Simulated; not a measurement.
NaTb2Sc2FeO9, 15 atoms in the cell. The typed cell holds 15 atoms: a = 5.426 Å, b = 5.433 Å, c = 7.038 Å, α = 89.91°, β = 89.97°, γ = 60.99°. The cell was built by a generator and needn't be a form met in nature.

```yaml
Program: an electronic-structure code
Task: electric field gradients
Functional: PBE
Potentials_or_basis: built-in PAW
Cutoff: "420 eV (not typed: the program's choice for these potentials)"
k_mesh: 6 × 6 × 4
Occupations: fermi-dirac, width 0.05 eV
Spin: collinear spin, ferromagnetic start
Starting_moments: "[0.0, 6.0, 6.0, 0.0, 0.0, 3.0, 0.0, 0.0, 0.0, 0.0, 0.0, 0.0, 0.0, 0.0, 0.0] μB"
```

Potentials or basis: built-in PAW.

The run is started by

```sh
$ dft run input.yaml --threads 8 --pin off --max-ram 20480MiB --backend cpu --events-out ev --progress --plain --runs-dir out
```

Hardware: 8 threads of Intel(R) Xeon(R) 6975P-C (Granite Rapids), with other jobs on the host.

**Question.** How long does it take, and how much memory?

**Answer.** Wall time 9.1 min on 8 threads of Intel(R) Xeon(R) 6975P-C (Granite Rapids), on a shared host, peak memory 6.6 GiB. Counts: scf iterations 69, plane waves 3541, k points 76, bands 93.
